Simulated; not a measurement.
C4H7Al, SMILES CC#[C][AlH][CH3]: vertical energies of changing the electron count, run with an electronic-structure code, Python API.

The script reads `c4h7al.xyz`:
```text
12

C     2.94090    0.76870    0.20740
C     1.61220    0.15810    0.16330
C     0.51750   -0.34470    0.12690
Al   -1.24500   -1.15200    0.06780
C    -2.83780   -0.02750   -0.33460
H     2.92010    1.73890   -0.33030
H     3.23550    0.93760    1.26360
H     3.67490    0.09290   -0.27770
H    -1.41880   -2.71540    0.34140
H    -3.54690   -0.07310    0.51730
H    -3.33510   -0.40610   -1.25110
H    -2.51750    1.02260   -0.49400
```

Script `run_ip.py`:
```python
"""Removing and adding an electron on C4H7Al at fixed geometry."""

import dft

params = {
    "basis": "def2-SVPD",
    "functional": "hf",
}


def energy(molecule, charge=0, unpaired=0):
    calc = molecule.calculation().basis(gaussian=params["basis"]).functional(params["functional"])
    if charge:
        calc = calc.charge(charge)
    if unpaired:
        calc = calc.spin("collinear", total=unpaired)
    report = calc.run(threads=1, backend="cpu").report
    if report["published_state_doubts"]:
        print("  doubts:", report["published_state_doubts"])
    return report["free_energy_ev"]

mol = dft.Crystal.molecule_from_extxyz("c4h7al.xyz")

# delta-SCF style differences, no relaxation
parent = energy(mol, 0, 0)
cation = energy(mol, 1, 1)
print(f"E(N)   = {parent:.5f} eV")
print(f"E(N-1) = {cation:.5f} eV  (1 unpaired)")
print(f"vertical ionisation energy {cation - parent:.3f} eV")
anion = energy(mol, -1, 1)
print(f"E(N+1) = {anion:.5f} eV  (1 unpaired)")
print(f"vertical electron affinity {parent - anion:.3f} eV" + ("" if anion < parent else " (unbound in this basis)"))
print(f"fundamental gap IP - EA = {cation + anion - 2 * parent:.3f} eV")
```

What does it cost to change the electron count at this fixed geometry?

At this unrelaxed geometry removing an electron costs 8.53 eV and an added one is unbound in this basis (by 1.02 eV).

The output:

```console
$ python run_ip.py
E(N)   = -10809.53383 eV
E(N-1) = -10801.00757 eV  (1 unpaired)
vertical ionisation energy 8.526 eV
E(N+1) = -10808.51288 eV  (1 unpaired)
vertical electron affinity -1.021 eV (unbound in this basis)
fundamental gap IP - EA = 9.547 eV
```

Reading the output:
- Total energies depend on the basis set; only differences at equal settings carry meaning.
- The geometry is a force-field or estimated start, not a minimum of this method, and the basis set is short of its limit. All parts are taken at fixed geometry, without zero-point energy. At an unrelaxed start these energies can be a whole eV from those at the minimum, and a small affinity can change sign.
- The expectation value of S² is noticeably off S(S+1) in at least one run, so that state is spin-contaminated.
- Hartree-Fock leaves correlation out, so bond, atomisation and ionisation energies come out well too low.
- A negative electron affinity means that the anion is unbound here; its size hangs on the basis and tends to about zero as the basis grows, and so does its part in any gap built on it.
- Run time: 63 s on 1 thread of Arm Neoverse V1, with other jobs on the host, peak memory 0.64 GiB.
